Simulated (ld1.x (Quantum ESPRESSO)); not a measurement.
# Terbium: generating and testing a PAW potential

Aim: build the potential from the settings below, then test how well it stands in for the atom: other configurations, scattering, ghost states and the plane-wave cutoff that it needs.

The numbers are computed with ld1.x (Quantum ESPRESSO) 7.5 (BP86, scalar-relativistic, spin-unpolarised reference atom).

### Step 1. Settings

Typed settings, in words:

- element: terbium (Tb, Z = 65)
- type: PAW
- frozen core: [Kr] 4d10
- valence charge: 19
- reference configuration: 4f9 5s2 5p6 5d1 6s1 6p0
- partial waves: 5s (bound): rcut 1.70, rcutus 1.95 bohr; 6s (bound): rcut 1.70, rcutus 1.95 bohr; 5p (bound): rcut 2.10, rcutus 2.40 bohr; 6p (bound, empty): rcut 2.10, rcutus 2.40 bohr; 5d (bound): rcut 3.70, rcutus 3.90 bohr; 5d channel at 0.6 Ry: rcut 3.70, rcutus 3.90 bohr; 4f (bound): rcut 0.70, rcutus 0.85 bohr; 4f channel at 0.9 Ry: rcut 0.70, rcutus 0.85 bohr
- local potential: all-electron potential smoothed inside 1.70 bohr (lloc = -2)
- core correction: not asked for
- augmentation charge: BESSEL, radius 0.80 bohr

The nodes and maxima of the atom's own shells, from an earlier all-electron run, set the scale for the radii.

All-electron outer shells of the reference configuration (BP86, scalar-relativistic, ld1.x):

```tsv
shell	level (eV)	outermost node (bohr)	outermost maximum (bohr)
4p	-279.71	0.28	0.53
4d	-146.23	0.26	0.55
5s	-46.70	0.64	1.18
5p	-24.10	0.69	1.35
6s	-3.62	1.61	3.54
4f	-2.34	–	0.56
6p	-1.21	1.97	5.08
5d	-1.06	0.78	2.23
```

### Step 2. Generation

Tb.in

```
 &input
   title='Tb', zed=65., rel=1, dft='BP', iswitch=3,
   config='[Xe] 4f9 5d1 6s1 6p0',
   nld=4, rlderiv=4.25, eminld=-5.0, emaxld=5.0, deld=0.02
 /
 &inputp
   pseudotype=3, lpaw=.true., tm=.true., lloc=-2, rcloc=1.70,
   nlcc=.false.,
   which_augfun='BESSEL', rmatch_augfun=0.80,
   file_pseudopw='Tb.UPF', file_wfcaegen='ae.wfc', file_wfcncgen='nc.wfc', file_beta='beta', file_chi='chi', file_wfcusgen='us.wfc'
 /
8
5S  1  0   2.00   0.00  1.70  1.95  0.0
6S  2  0   1.00   0.00  1.70  1.95  0.0
5P  2  1   6.00   0.00  2.10  2.40  0.0
6P  3  1   0.00   0.00  2.10  2.40  0.0
5D  3  2   1.00   0.00  3.70  3.90  0.0
5D  3  2   0.00   0.60  3.70  3.90  0.0
4F  4  3   9.00   0.00  0.70  0.85  0.0
4F  4  3   0.00   0.90  0.70  0.85  0.0
 &test
   configts(1)='4f9 5s2 5p6 5d1 6s1 6p0'
 /
```

On the command line:

```bash
$ ld1.x < Tb.in > Tb.out
```

Output in Tb.out (without the banner and most projector matrices):

```text
     Program LD1 v.7.5
     --------------------------- All-electron run ----------------------------

     Tb
     scalar relativistic calculation

     atomic number is 65.00
     dft =BP   lsd =0 sic =0 latt =0  beta=0.20 tr2=1.0E-14
     Exchange-correlation= BP
                           (   1   1   1   1   0   0   0)
     mesh =1263 r(mesh) =  99.54529 a.u. xmin = -7.00 dx = 0.01250
     1 Ry =  13.60569312 eV, c = 137.03599908

     n l     nl                  e(Ry)          e(Ha)          e(eV)
     1 0     1S 1( 2.00)     -3812.3082     -1906.1541    -51869.0950
     2 0     2S 1( 2.00)      -631.8988      -315.9494     -8597.4205
     2 1     2P 1( 6.00)      -561.4650      -280.7325     -7639.1204
     3 0     3S 1( 2.00)      -140.1190       -70.0595     -1906.4164
     3 1     3P 1( 6.00)      -118.4002       -59.2001     -1610.9164
     4 0     4S 1( 2.00)       -27.7078       -13.8539      -376.9835
     4 1     4P 1( 6.00)       -20.5580       -10.2790      -279.7055
     3 2     3D 1(10.00)       -90.1084       -45.0542     -1225.9878
     5 0     5S 1( 2.00)        -3.4327        -1.7163       -46.7036
     5 1     5P 1( 6.00)        -1.7714        -0.8857       -24.1016
     4 2     4D 1(10.00)       -10.7479        -5.3739      -146.2320
     4 3     4F 1( 9.00)        -0.1720        -0.0860        -2.3407
     5 2     5D 1( 1.00)        -0.0781        -0.0390        -1.0622
     6 0     6S 1( 1.00)        -0.2657        -0.1328        -3.6149
     6 1     6P 1( 0.00)        -0.0890        -0.0445        -1.2110

     final scf error:  6.6E-15 reached in  34 iterations

     Etot =  -23420.999582 Ry,  -11710.499791 Ha, -318658.932948 eV

     Ekin =   25210.188904 Ry,   12605.094452 Ha,  343002.093803 eV
     Encl =  -57239.786751 Ry,  -28619.893375 Ha, -778786.972954 eV
     Eh   =    9123.710925 Ry,    4561.855463 Ha,  124134.410994 eV
     Exc  =    -515.112661 Ry,    -257.556331 Ha,   -7008.464791 eV

     normalization and overlap integrals

     s(1S/1S) =  1.000000  <r> =   0.0215  <r2> =    0.0006  r(max) =   0.0136
     s(2S/2S) =  1.000000  <r> =   0.0915  <r2> =    0.0099  r(max) =   0.0772
     s(2P/2P) =  1.000000  <r> =   0.0809  <r2> =    0.0080  r(max) =   0.0632
     s(3S/3S) =  1.000000  <r> =   0.2393  <r2> =    0.0655  r(max) =   0.2205
     s(3P/3P) =  1.000000  <r> =   0.2381  <r2> =    0.0657  r(max) =   0.2150
     s(4S/4S) =  1.000000  <r> =   0.5414  <r2> =    0.3308  r(max) =   0.5031
     s(4P/4P) =  1.000000  <r> =   0.5735  <r2> =    0.3742  r(max) =   0.5289
     s(3D/3D) =  1.000000  <r> =   0.2165  <r2> =    0.0551  r(max) =   0.1761
     s(5S/5S) =  1.000000  <r> =   1.3279  <r2> =    1.9879  r(max) =   1.1772
     s(5P/5P) =  1.000000  <r> =   1.5802  <r2> =    2.8518  r(max) =   1.3507
     s(4D/4D) =  1.000000  <r> =   0.6236  <r2> =    0.4515  r(max) =   0.5491
     s(4F/4F) =  1.000001  <r> =   0.9168  <r2> =    1.1989  r(max) =   0.5561
     s(5D/5D) =  1.000000  <r> =   3.8049  <r2> =   18.9829  r(max) =   2.2269
     s(6S/6S) =  1.000000  <r> =   4.2555  <r2> =   20.6939  r(max) =   3.5364
     s(6P/6P) =  1.000000  <r> =   6.1501  <r2> =   43.6590  r(max) =   5.0815

     ------------------------ End of All-electron run ------------------------

     --------------------- Generating PAW atomic setup --------------------

      Generating local potential from pseudized AE potential:
      Matching radius rcloc =   1.7000
      Enforcing V''(0)=0 (lloc=-2)

      Local pseudo, rcloc= 1.691 Estimated cut-off energy=    11.17 Ry

      Computing core charge for PAW:

       r > 0.79 : true rho core
       r < 0.79 : rho core = a sin(br)/r    a=  46.20  b=   3.33

      Integrated core pseudo-charge :  14.76
      Wfc-us  5S rcutus= 1.965  Estimated cut-off energy=    13.93 Ry
      Wfc-us  6S rcutus= 1.965  Estimated cut-off energy=    27.25 Ry
      Wfc-us  5P rcutus= 2.400  Estimated cut-off energy=    14.66 Ry
      Wfc-us  6P rcutus= 2.400  Estimated cut-off energy=    26.68 Ry
      Wfc-us  5D rcutus= 3.860  Estimated cut-off energy=     7.63 Ry
      Wfc-us  5D rcutus= 3.860  Estimated cut-off energy=    14.17 Ry
      Wfc-us  4F rcutus= 0.840  Estimated cut-off energy=   220.46 Ry
      Wfc-us  4F rcutus= 0.840  Estimated cut-off energy=   225.00 Ry

     Required augmentation: BESSEL   radius:    0.800000
     Suggested rho cutoff for augmentation: 236.18 Ry

     Estimated PAW energy = -731.558896 Ryd

     The PAW screened D coefficients
     4.88244     1.61986     0.00000     0.00000     0.00000     0.00000
     0.00000     0.00000
     1.61986     0.50329     0.00000     0.00000     0.00000     0.00000
     0.00000     0.00000
     0.00000     0.00000     0.20448     0.31628     0.00000     0.00000
     0.00000     0.00000
     0.00000     0.00000     0.31628     0.07968     0.00000     0.00000
     0.00000     0.00000
     0.00000     0.00000     0.00000     0.00000    -0.05920     0.09607
     0.00000     0.00000
     0.00000     0.00000     0.00000     0.00000     0.09607    -0.11363
     0.00000     0.00000
     0.00000     0.00000     0.00000     0.00000     0.00000     0.00000
   -14.73490    -9.48395
     0.00000     0.00000     0.00000     0.00000     0.00000     0.00000
    -9.48395    -6.14326

     The PAW descreened D coefficients (US)
    -3.72951    -1.42455     0.00000     0.00000     0.00000     0.00000
     0.00000     0.00000
    -1.42455    -0.58179     0.00000     0.00000     0.00000     0.00000
     0.00000     0.00000
     0.00000     0.00000     1.59659    -0.95080     0.00000     0.00000
     0.00000     0.00000
     0.00000     0.00000    -0.95080    -0.66330     0.00000     0.00000
     0.00000     0.00000
     0.00000     0.00000     0.00000     0.00000     4.54355    -0.42235
     0.00000     0.00000
     0.00000     0.00000     0.00000     0.00000    -0.42235    -6.61462
     0.00000     0.00000
     0.00000     0.00000     0.00000     0.00000     0.00000     0.00000
   -12.14880    -7.74134
     0.00000     0.00000     0.00000     0.00000     0.00000     0.00000
    -7.74134    -4.94510

     ------------------- End of pseudopotential generation -------------------

     [... the all-electron block is printed once more ...]


     Computing logarithmic derivative in   4.23923
     Message from routine run_pseudo:
     Warning: convergence not achieved
     Computing logarithmic derivative in   4.23923
     Computing the partial wave expansion
     R is outside the sphere for l=    0 j= 0.00
     R is outside the sphere for l=    0 j= 0.00
     R is outside the sphere for l=    1 j= 0.00
     R is outside the sphere for l=    1 j= 0.00
     R is outside the sphere for l=    2 j= 0.00
     R is outside the sphere for l=    2 j= 0.00
     R is outside the sphere for l=    3 j= 0.00
     R is outside the sphere for l=    3 j= 0.00

     ---------------------- Testing the pseudopotential ----------------------

     Tb
     scalar relativistic calculation

     atomic number is 65.00   valence charge is 19.00
     dft = SLA  PZ   B88  P86   lsd =0 sic =0 latt =0  beta=0.20 tr2=1.0E-14
     mesh =1263 r(mesh) =  99.54529 xmin = -7.00 dx = 0.01250

     n l     nl             e AE (Ry)        e PS (Ry)    De AE-PS (Ry)
     4 3     4F   1( 9.00)       -0.17204       -0.17229        0.00025
     1 0     5S   1( 2.00)       -3.43265       -3.43302        0.00037
     2 1     5P   1( 6.00)       -1.77143       -1.77167        0.00024
     3 2     5D   1( 1.00)       -0.07807       -0.07815        0.00008
     2 0     6S   1( 1.00)       -0.26569       -0.26580        0.00011
     3 1     6P   1( 0.00)       -0.08901       -0.08908        0.00007

     eps = 5.2E-13  iter =201

     Etot =  -23420.999582 Ry,  -11710.499791 Ha, -318658.932948 eV
     Etotps =  -731.558914 Ry,    -365.779457 Ha,   -9953.366089 eV

     Ekin =     492.422599 Ry,     246.211299 Ha,    6699.750767 eV
     Encl =    -954.445186 Ry,    -477.222593 Ha,  -12985.888300 eV
     Ehrt =     245.575783 Ry,     122.787891 Ha,    3341.228738 eV
     Ecxc =    -515.112110 Ry,    -257.556055 Ha,   -7008.457294 eV

     ---------------------- End of pseudopotential test ----------------------
```

It took 2.5 s on 1 thread, shared host. This counts the later configuration tests of the new file too.

All-electron and pseudo partial waves u(r) = r·R(r), from the program's wave files:

| r (bohr) | 4f AE | 4f PS | 6s AE | 6s PS |
| --- | --- | --- | --- | --- |
| 0.195 | 0.3793 | 0.0544 | -0.0951 | -0.1728 |
| 0.390 | 0.9423 | 0.4967 | 0.1387 | -0.3111 |
| 0.585 | 1.0619 | 0.9809 | 0.0437 | -0.3903 |
| 0.780 | 0.9576 | 0.9584 | -0.1465 | -0.4019 |
| 0.975 | 0.8046 | 0.8046 | -0.2364 | -0.3531 |
| 1.170 | 0.6614 | 0.6614 | -0.2203 | -0.2617 |
| 1.365 | 0.5413 | 0.5413 | -0.1387 | -0.1481 |
| 1.560 | 0.4439 | 0.4439 | -0.0284 | -0.0286 |
| 1.755 | 0.3660 | 0.3660 | 0.0868 | 0.0872 |
| 1.950 | 0.3039 | 0.3039 | 0.1937 | 0.1937 |
| 2.145 | 0.2542 | 0.2542 | 0.2863 | 0.2863 |
| 2.340 | 0.2143 | 0.2143 | 0.3626 | 0.3626 |
| 2.535 | 0.1819 | 0.1819 | 0.4228 | 0.4228 |
| 2.730 | 0.1556 | 0.1556 | 0.4684 | 0.4684 |
| 2.925 | 0.1339 | 0.1339 | 0.5012 | 0.5012 |
| 3.120 | 0.1160 | 0.1160 | 0.5231 | 0.5231 |
| 3.315 | 0.1011 | 0.1011 | 0.5355 | 0.5355 |
| 3.510 | 0.0886 | 0.0886 | 0.5402 | 0.5402 |
| 3.705 | 0.0780 | 0.0780 | 0.5384 | 0.5384 |
| 3.900 | 0.0689 | 0.0689 | 0.5313 | 0.5313 |
| 4.095 | 0.0611 | 0.0611 | 0.5200 | 0.5200 |
| 4.290 | 0.0544 | 0.0544 | 0.5052 | 0.5052 |
| 4.485 | 0.0485 | 0.0485 | 0.4879 | 0.4879 |
| 4.680 | 0.0434 | 0.0434 | 0.4686 | 0.4686 |
| 4.875 | 0.0389 | 0.0389 | 0.4479 | 0.4479 |
| 5.070 | 0.0349 | 0.0349 | 0.4263 | 0.4263 |

### Step 3. Configuration tests

Tb.test.in

```
 &input
   title='Tb', zed=65., rel=1, dft='BP', iswitch=2,
   config='[Xe] 4f9 5d1 6s1 6p0'
 /
 &test
   file_pseudo='Tb.UPF', nconf=8,
   configts(1)='4f9 5s2 5p6 5d1 6s1 6p0',
   configts(2)='4f9 5s2 5p6 5d0 6s2 6p0',
   configts(3)='4f9 5s2 5p6 5d0 6s1 6p0',
   configts(4)='4f9 5s2 5p6 5d0 6s0 6p0',
   configts(5)='4f8 5s2 5p6 5d0 6s2 6p0',
   configts(6)='4f9 5s2 5p6 5d0 6s0 6p1',
   configts(7)='4f9 5s2 5p6 5d0.5 6s1.5 6p0',
   configts(8)='4f8 5s2 5p6 5d1 6s2 6p0'
 /
```

On the command line:

```bash
$ ld1.x < Tb.test.in > Tb.test.out
```

Tb.test.out, the pseudopotential blocks:

```text
     ---------------------- Testing the pseudopotential ----------------------

     Tb
     scalar relativistic calculation

     atomic number is 65.00   valence charge is 19.00
     dft =SLA  PZ   B88  P86   lsd =0 sic =0 latt =0  beta=0.20 tr2=1.0E-14
     mesh =1263 r(mesh) =  99.54529 xmin = -7.00 dx = 0.01250

     n l     nl             e AE (Ry)        e PS (Ry)    De AE-PS (Ry)
     4 3     4F   1( 9.00)       -0.17204       -0.17229        0.00025
     1 0     5S   1( 2.00)       -3.43265       -3.43302        0.00037
     2 1     5P   1( 6.00)       -1.77143       -1.77167        0.00024
     3 2     5D   1( 1.00)       -0.07807       -0.07815        0.00008
     2 0     6S   1( 1.00)       -0.26569       -0.26580        0.00011
     3 1     6P   1( 0.00)       -0.08901       -0.08909        0.00007

     eps = 3.1E-15  iter =166

     Etot =  -23420.999582 Ry,  -11710.499791 Ha, -318658.932949 eV
     Etotps =  -731.558910 Ry,    -365.779455 Ha,   -9953.366035 eV

     Ekin =     492.422614 Ry,     246.211307 Ha,    6699.750969 eV
     Encl =    -954.445198 Ry,    -477.222599 Ha,  -12985.888462 eV
     Ehrt =     245.575784 Ry,     122.787892 Ha,    3341.228759 eV
     Ecxc =    -515.112111 Ry,    -257.556055 Ha,   -7008.457301 eV

     ---------------------- End of pseudopotential test ----------------------
```

7 tests gave no usable energy difference (4f9 5s2 5p6 5d0 6s2 6p0; 4f9 5s2 5p6 5d0 6s1 6p0; 4f9 5s2 5p6 5d0 6s0 6p0; 4f8 5s2 5p6 5d0 6s2 6p0; others); the test run stopped with "negative rho".

### Step 4. Scattering by logarithmic derivatives

Taken from the files of the generation run. The phase is arctan(r·u′/u) with u = r·R, unwrapped, with energies in Ry. A pole is an energy at which the radial function vanishes at the test radius. The pseudo phase is shifted by a multiple of π to meet the all-electron one at the reference energy. Levels narrower than the energy grid can be missing from the poles. n/a: a narrow level or a reset projector energy made the automatic matching unsafe. Left out: d, where the overlap operator is not positive , so their phases aren't trusted. The last column is the largest difference on the grid between −1 and +1 Ry.

| channel | radius (bohr) | reference (Ry) | poles AE | poles PS | window around the reference with phases within 0.05 rad (Ry) | largest difference near zero (rad) |
| --- | --- | --- | --- | --- | --- | --- |
| s | 4.24 | -0.27 | 0.36, 3.60 | 0.36, 3.15 | n/a | n/a |
| p | 4.24 | -0.09 | 1.02, 4.49 | 1.02, 4.72 | n/a | n/a |
| f | 4.24 | -0.17 | 1.72, 4.41 | 1.72, 4.42 | the whole range | 0.001 |

Phases (rad) along the scan:

```
E (Ry)    s AE     s PS    f AE    f PS
 -5.00   1.460    1.460   1.469   1.469
 -4.48   1.454    1.454   1.463   1.463
 -3.96   1.445    1.445   1.457   1.457
 -3.44   1.412    1.410   1.450   1.450
 -2.92  -1.720   -1.720   1.440   1.440
 -2.40  -1.740   -1.740   1.429   1.429
 -1.88  -1.769   -1.769   1.413   1.413
 -1.36  -1.821   -1.821   1.391   1.391
 -0.84  -1.961   -1.961   1.357   1.357
 -0.32  -3.331   -3.332   1.287   1.287
  0.20  -4.643   -4.644   1.161   1.161
  0.72  -4.821   -4.823   0.196   0.196
  1.24  -5.012   -5.029  -1.354  -1.354
  1.76  -6.220   -6.582  -1.582  -1.582
  2.28  -7.582   -7.647  -1.737  -1.737
  2.80  -7.756   -7.797  -2.438  -2.437
  3.32  -7.827   -7.879  -4.451  -4.451
  3.84  -7.875   -7.992  -4.635  -4.634
  4.36  -7.923   -9.775  -4.707  -4.706
  4.88  -7.991  -10.879  -4.763  -4.762
```

### Step 5. Cutoff and ghost test in a Bessel basis

This step uses the generator's waves and projectors in a separate script. Basis: spherical Bessel functions vanishing at 20 bohr, q² up to the cutoff; potential fixed at the reference.

No cutoffs are read. The overlap operator is not positive in d (lowest eigenvalue -5.723), so the test is not defined there. The ghost test is not conclusive.

### Step 6. Summary of results

| quantity | value |
| --- | --- |
| cutoffs | not determined |
| bound ghosts | not determined |
| configuration tests | no usable energy difference |
| largest phase difference near zero energy, channels read | 0.001 rad |
| lowest eigenvalue of the overlap (Bessel basis) | -5.723 (d) |

The overlap operator is not positive definite in d, so a plane-wave run would break down once the basis is large enough. The test run broke off, so later configurations gave nothing; no test gave an energy difference. No cutoffs are read. Ghosts could not be judged. These are tests on the free atom; a crystal test is still owed.
